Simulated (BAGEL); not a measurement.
# HF/STO-3G (density fitting with qzvpp-jkfit) run of AlCl3F− (SMILES [F][Al-]([Cl])([Cl])[Cl])

Aim: the energy change on altering one bond length of AlCl3F− at HF/STO-3G (density fitting with qzvpp-jkfit), from 2 runs. 

The results are computed with BAGEL 1.2.2.

### 1 The structure to begin with

AlCl3F−: 5 atoms, total charge -1, spin state singlet. SMILES: `[F][Al-]([Cl])([Cl])[Cl]`. The shape comes from GFN2-xTB, which is rough for such elements, and wasn't checked as a minimum.

Bond lengths: F1–Al2 1.692 Å, Al2–Cl3 2.110 Å, Al2–Cl4 2.110 Å, Al2–Cl5 2.110 Å. Angles: F1–Al2–Cl3 109.1°, F1–Al2–Cl4 109.2°, F1–Al2–Cl5 109.1°, Cl3–Al2–Cl4 109.9°, Cl3–Al2–Cl5 109.7°, Cl4–Al2–Cl5 109.9°.

### 2 The energy at HF/STO-3G (density fitting with qzvpp-jkfit)

Input file hf.json:

```json
{ "bagel" : [

{
  "title" : "molecule",
  "basis" : "sto-3g",
  "df_basis" : "qzvpp-jkfit",
  "angstrom" : "true",
  "geometry" : [
    { "atom" : "F", "xyz" : [   -0.663180,   -0.084090,    1.637130 ] },
    { "atom" : "Al", "xyz" : [   -0.029700,   -0.004260,    0.070280 ] },
    { "atom" : "Cl", "xyz" : [    1.699900,   -1.208570,   -0.037160 ] },
    { "atom" : "Cl", "xyz" : [   -1.476100,   -0.701090,   -1.299310 ] },
    { "atom" : "Cl", "xyz" : [    0.469090,    1.998020,   -0.370950 ] }
  ]
},
{ "title" : "hf", "charge" : -1 },
{ "title" : "print", "file" : "orbitals.molden", "orbitals" : "true" }

]}
```

Run with:

```console
$ BAGEL_NUM_THREADS=1 BAGEL hf.json > hf.out
```

The program printed:

```text
* using 1 threads per process

  ===============================================================
  ===============================================================

  *** Geometry ***

  { "atom" : "F", "xyz" : [     -1.253229,     -0.158907,      3.093727 ] },
  { "atom" : "Al", "xyz" : [     -0.056125,     -0.008050,      0.132810 ] },
  { "atom" : "Cl", "xyz" : [      3.212345,     -2.283866,     -0.070222 ] },
  { "atom" : "Cl", "xyz" : [     -2.789425,     -1.324868,     -2.455340 ] },
  { "atom" : "Cl", "xyz" : [      0.886452,      3.775711,     -0.700994 ] },

  Number of auxiliary basis functions:      589

  Since a DF basis is specified, we compute 2- and 3-index integrals:
    o Being stored without compression. Storage requirement is 0.008 GB

  Number of basis functions:       41
  Number of electrons      :       73

    * METHOD: MOLECULE                             0.22

  *** RHF ***

  === Nuclear Repulsion ===
   413.8748783560

      * DIIS with orbital gradients will be used.

  === RHF iteration (sto-3g) ===
      0      -1701.01416113          0.01132114           0.05
      1      -1701.10486371          0.00191154           0.05
      2      -1701.10704942          0.00036575           0.05
      3      -1701.10720289          0.00007287           0.05
      4      -1701.10721006          0.00001149           0.05
      5      -1701.10721023          0.00000158           0.05
      6      -1701.10721023          0.00000010           0.05
      7      -1701.10721023          0.00000001           0.05
      8      -1701.10721023          0.00000000           0.05
    * SCF iteration converged.

    * Permanent dipole moment:
           (    0.140224,     0.019997,    -0.332060) a.u.

    * METHOD: HF                                   0.56

    * METHOD: PRINT                                0.00

  ===============================================================
```

Wall time 0.97 s (1 thread of Arm Neoverse V2, shared host); peak memory 0.089 GiB.

### 3 The distorted shape at the same level

Input file input.json:

```json
{ "bagel" : [

{
  "title" : "molecule",
  "basis" : "sto-3g",
  "df_basis" : "qzvpp-jkfit",
  "angstrom" : true,
  "geometry" : [
    { "atom" : "F", "xyz" : [       0.060041,       0.264335,       2.321945 ] },
    { "atom" : "Al", "xyz" : [       0.693521,       0.344165,       0.755095 ] },
    { "atom" : "Cl", "xyz" : [       2.423121,      -0.860145,       0.647655 ] },
    { "atom" : "Cl", "xyz" : [      -1.476100,      -0.701090,      -1.299310 ] },
    { "atom" : "Cl", "xyz" : [       1.192311,       2.346445,       0.313865 ] }
  ]
},

{ "title" : "hf", "charge" : -1 },

{ "title" : "print", "file" : "orbitals.molden", "orbitals" : true }

]}
```

Run with:

```console
$ BAGEL_NUM_THREADS=1 BAGEL input.json > input.out
```

The program printed:

```text
* using 1 threads per process

  ===============================================================
  ===============================================================

  *** Geometry ***

  { "atom" : "F", "xyz" : [      0.113461,      0.499521,      4.387840 ] },
  { "atom" : "Al", "xyz" : [      1.310565,      0.650378,      1.426923 ] },
  { "atom" : "Cl", "xyz" : [      4.579035,     -1.625438,      1.223891 ] },
  { "atom" : "Cl", "xyz" : [     -2.789425,     -1.324868,     -2.455340 ] },
  { "atom" : "Cl", "xyz" : [      2.253141,      4.434138,      0.593119 ] },

  Number of auxiliary basis functions:      589

  Since a DF basis is specified, we compute 2- and 3-index integrals:
    o Being stored without compression. Storage requirement is 0.008 GB

  Number of basis functions:       41
  Number of electrons      :       73

    * METHOD: MOLECULE                             0.25

  *** RHF ***

  === Nuclear Repulsion ===
   370.9510797672

      * DIIS with orbital gradients will be used.

  === RHF iteration (sto-3g) ===
      0      -1700.86552757          0.01237032           0.07
      1      -1700.97761601          0.00291211           0.07
      2      -1700.98267425          0.00052466           0.05
      3      -1700.98302331          0.00010151           0.05
      4      -1700.98303639          0.00002838           0.05
      5      -1700.98303757          0.00000658           0.05
      6      -1700.98303764          0.00000109           0.05
      7      -1700.98303765          0.00000033           0.05
      8      -1700.98303765          0.00000008           0.05
      9      -1700.98303765          0.00000001           0.05
     10      -1700.98303765          0.00000000           0.05
    * SCF iteration converged.

    * Permanent dipole moment:
           (   -1.364709,    -0.695870,    -1.667111) a.u.

    * METHOD: HF                                   0.72

    * METHOD: PRINT                                0.00

  ===============================================================
```

Wall time 1.1 s (1 thread of Arm Neoverse V2, shared host); peak memory 0.087 GiB.

### 4 Summary of results

At HF/STO-3G (density fitting with qzvpp-jkfit):

| quantity | value |
| --- | --- |
| first shape: total energy | -1701.10721 Eh |
| first shape: HOMO energy | -4.89 eV |
| first shape: LUMO energy | 15.17 eV |
| first shape: HOMO–LUMO gap (to an unbound level, set by the basis) | 20.06 eV |
| distorted shape: total energy | -1700.98304 Eh |
| distorted shape: HOMO energy | -1.80 eV |
| distorted shape: LUMO energy | 8.90 eV |
| distorted shape: HOMO–LUMO gap (to an unbound level, set by the basis) | 10.70 eV |
| energy change with the Al2–Cl4 bond stretched from 2.110 to 3.166 Å | 3.379 eV |

In words: With the Al2–Cl4 bond stretched from 2.110 to 3.166 Å the energy rises by 3.38 eV (326 kJ/mol). The first shape isn't relaxed at this level, so the change isn't measured from a minimum. The minimal basis adds a large error of its own.
